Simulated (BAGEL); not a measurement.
# CH4AlNO (SMILES N[C](=O)[AlH2]) at HF/STO-3G (density fitting with qzvpp-jkfit)

Aim: the vertical singlet–triplet gap of CH4AlNO at HF/STO-3G (density fitting with qzvpp-jkfit), from 2 runs. 

Program for the calculation: BAGEL 1.2.2.

1 further run of the same task is left out (set aside as unsound or not needed).

### Step 1. Starting point

CH4AlNO has 8 atoms, charge 0, and is taken as a singlet. As SMILES, `N[C](=O)[AlH2]`. The shape is that of a PBE0-D4/def2-TZVP optimisation. This is one conformer, not always the lowest.

Bond lengths: N1–C2 1.358 Å, C2–O3 1.222 Å, C2–Al4 2.013 Å, N1–H5 1.004 Å, N1–H6 1.010 Å, Al4–H7 1.578 Å, Al4–H8 1.593 Å. Angles: N1–C2–O3 121.6°, N1–C2–Al4 120.9°, O3–C2–Al4 117.5°, C2–N1–H5 121.5°, C2–N1–H6 119.5°, C2–Al4–H7 117.8°, C2–Al4–H8 120.0°, H5–N1–H6 119.0°, H7–Al4–H8 122.2°.

### Step 2. A single-point energy at HF/STO-3G (density fitting with qzvpp-jkfit)

input.json

```json
{ "bagel": [

{
  "title": "molecule",
  "basis": "sto-3g",
  "df_basis": "qzvpp-jkfit",
  "angstrom": true,
  "geometry": [
    { "atom": "N", "xyz": [    0.485000,    0.783600,    1.120300 ] },
    { "atom": "C", "xyz": [   -0.361200,    0.556400,    0.082300 ] },
    { "atom": "O", "xyz": [   -1.264800,    1.333400,   -0.188100 ] },
    { "atom": "Al", "xyz": [   -0.166600,   -1.082600,   -1.070200 ] },
    { "atom": "H", "xyz": [    1.228100,    0.145700,    1.341300 ] },
    { "atom": "H", "xyz": [    0.368500,    1.613300,    1.684600 ] },
    { "atom": "H", "xyz": [   -1.194900,   -1.277800,   -2.250500 ] },
    { "atom": "H", "xyz": [    0.998000,   -2.129000,   -0.775700 ] }
  ]
},
{ "title": "hf", "charge": 0 },
{ "title": "print", "file": "orbitals.molden", "orbitals": true }

]}
```

Started as:

```sh
$ BAGEL_NUM_THREADS=1 BAGEL input.json > input.out
```

Log:

```text
* using 1 threads per process

  ===============================================================
  ===============================================================

  *** Geometry ***

  { "atom" : "N", "xyz" : [      0.916517,      1.480789,      2.117060 ] },
  { "atom" : "C", "xyz" : [     -0.682569,      1.051444,      0.155524 ] },
  { "atom" : "O", "xyz" : [     -2.390126,      2.519761,     -0.355457 ] },
  { "atom" : "Al", "xyz" : [     -0.314828,     -2.045818,     -2.022385 ] },
  { "atom" : "H", "xyz" : [      2.320773,      0.275333,      2.534690 ] },
  { "atom" : "H", "xyz" : [      0.696364,      3.048695,      3.183433 ] },
  { "atom" : "H", "xyz" : [     -2.258034,     -2.414692,     -4.252829 ] },
  { "atom" : "H", "xyz" : [      1.885947,     -4.023227,     -1.465861 ] },

  Number of auxiliary basis functions:      429

  Since a DF basis is specified, we compute 2- and 3-index integrals:
    o Being stored without compression. Storage requirement is 0.003 GB

  Number of basis functions:       28
  Number of electrons      :       38

    * METHOD: MOLECULE                             0.13

  *** RHF ***

  === Nuclear Repulsion ===
   140.2311292414

      * DIIS with orbital gradients will be used.

  === RHF iteration (sto-3g) ===
      0       -406.11823036          0.02357954           0.01
      1       -406.21921091          0.01732188           0.01
      2       -406.27580213          0.00197080           0.01
      3       -406.27820630          0.00069655           0.01
      4       -406.27855846          0.00025777           0.01
      5       -406.27860855          0.00007891           0.01
      6       -406.27861197          0.00001743           0.01
      7       -406.27861213          0.00000386           0.01
      8       -406.27861213          0.00000054           0.01
      9       -406.27861213          0.00000015           0.01
     10       -406.27861213          0.00000006           0.01
     11       -406.27861213          0.00000002           0.01
     12       -406.27861213          0.00000001           0.01
    * SCF iteration converged.

    * Permanent dipole moment:
           (   -0.805054,     0.654396,    -0.271108) a.u.

    * METHOD: HF                                   0.24

    * METHOD: PRINT                                0.00

  ===============================================================
```

Run time: 0.5 s. Hardware: 1 thread of Arm Neoverse V1, shared host.

### Step 3. The triplet

calc.json

```json
{ "bagel": [

{
  "title": "molecule",
  "basis": "sto-3g",
  "df_basis": "qzvpp-jkfit",
  "angstrom": true,
  "geometry": [
    { "atom": "N", "xyz": [    0.485000,    0.783600,    1.120300 ] },
    { "atom": "C", "xyz": [   -0.361200,    0.556400,    0.082300 ] },
    { "atom": "O", "xyz": [   -1.264800,    1.333400,   -0.188100 ] },
    { "atom": "Al", "xyz": [   -0.166600,   -1.082600,   -1.070200 ] },
    { "atom": "H", "xyz": [    1.228100,    0.145700,    1.341300 ] },
    { "atom": "H", "xyz": [    0.368500,    1.613300,    1.684600 ] },
    { "atom": "H", "xyz": [   -1.194900,   -1.277800,   -2.250500 ] },
    { "atom": "H", "xyz": [    0.998000,   -2.129000,   -0.775700 ] }
  ]
},
{ "title": "uhf", "nopen": 2 },
{ "title": "print", "file": "orbitals.molden", "orbitals": true }

]}
```

Started as:

```sh
$ BAGEL_NUM_THREADS=1 BAGEL calc.json > calc.out
```

Log:

```text
* using 1 threads per process

  ===============================================================
  ===============================================================

  *** Geometry ***

  { "atom" : "N", "xyz" : [      0.916517,      1.480789,      2.117060 ] },
  { "atom" : "C", "xyz" : [     -0.682569,      1.051444,      0.155524 ] },
  { "atom" : "O", "xyz" : [     -2.390126,      2.519761,     -0.355457 ] },
  { "atom" : "Al", "xyz" : [     -0.314828,     -2.045818,     -2.022385 ] },
  { "atom" : "H", "xyz" : [      2.320773,      0.275333,      2.534690 ] },
  { "atom" : "H", "xyz" : [      0.696364,      3.048695,      3.183433 ] },
  { "atom" : "H", "xyz" : [     -2.258034,     -2.414692,     -4.252829 ] },
  { "atom" : "H", "xyz" : [      1.885947,     -4.023227,     -1.465861 ] },

  Number of auxiliary basis functions:      429

  Since a DF basis is specified, we compute 2- and 3-index integrals:
    o Being stored without compression. Storage requirement is 0.003 GB

  Number of basis functions:       28
  Number of electrons      :       38

    * METHOD: MOLECULE                             0.13

  *** Open-shell HF ***

  === Nuclear Repulsion ===
   140.2311292414

      * DIIS with orbital gradients will be used.

  === UHF iteration (sto-3g) ===
      0       -406.00210064          0.03829485           0.03
      1       -406.11875412          0.02431646           0.03
      2       -406.16304255          0.01153385           0.03
      3       -406.17767785          0.00571687           0.03
      4       -406.18946562          0.00219723           0.03
      5       -406.19120037          0.00114362           0.03
      6       -406.19175032          0.00058959           0.03
      7       -406.19192060          0.00026659           0.03
      8       -406.19195428          0.00009842           0.03
      9       -406.19195822          0.00004761           0.03
     10       -406.19195926          0.00001436           0.03
     11       -406.19195937          0.00000512           0.03
     12       -406.19195938          0.00000196           0.03
     13       -406.19195939          0.00000103           0.03
     14       -406.19195939          0.00000065           0.03
     15       -406.19195939          0.00000031           0.03
     16       -406.19195939          0.00000013           0.03
     17       -406.19195939          0.00000008           0.03
     18       -406.19195939          0.00000004           0.03
     19       -406.19195939          0.00000002           0.03
     20       -406.19195939          0.00000002           0.03
     21       -406.19195939          0.00000001           0.03
     22       -406.19195939          0.00000001           0.03
    * SCF iteration converged.

    * S^2 (UHF) is 2.0059

    * Permanent dipole moment:
           (   -0.464164,     0.281925,    -0.234216) a.u.

    * METHOD: UHF                                  0.68

    * METHOD: PRINT                                0.00

  ===============================================================
```

Wall time 0.93 s (1 thread of Arm Neoverse V1, shared host).

### Step 4. Summary of results

Level: HF/STO-3G (density fitting with qzvpp-jkfit).

```
                                        quantity          value
                           singlet: total energy  -406.27861 Eh
                          singlet: dipole moment         2.73 D
                            singlet: HOMO energy       -6.47 eV
                            singlet: LUMO energy        7.60 eV
                          singlet: HOMO–LUMO gap       14.07 eV
                           triplet: total energy  -406.19196 Eh
                          triplet: dipole moment         1.50 D
                                   triplet: ⟨S²⟩          2.006
vertical energy of the triplet above the singlet       2.358 eV
```

In words: At this shape the triplet lies 2.36 eV (228 kJ/mol) above the singlet. In a minimal basis such a difference can be off by several eV, whatever the method.
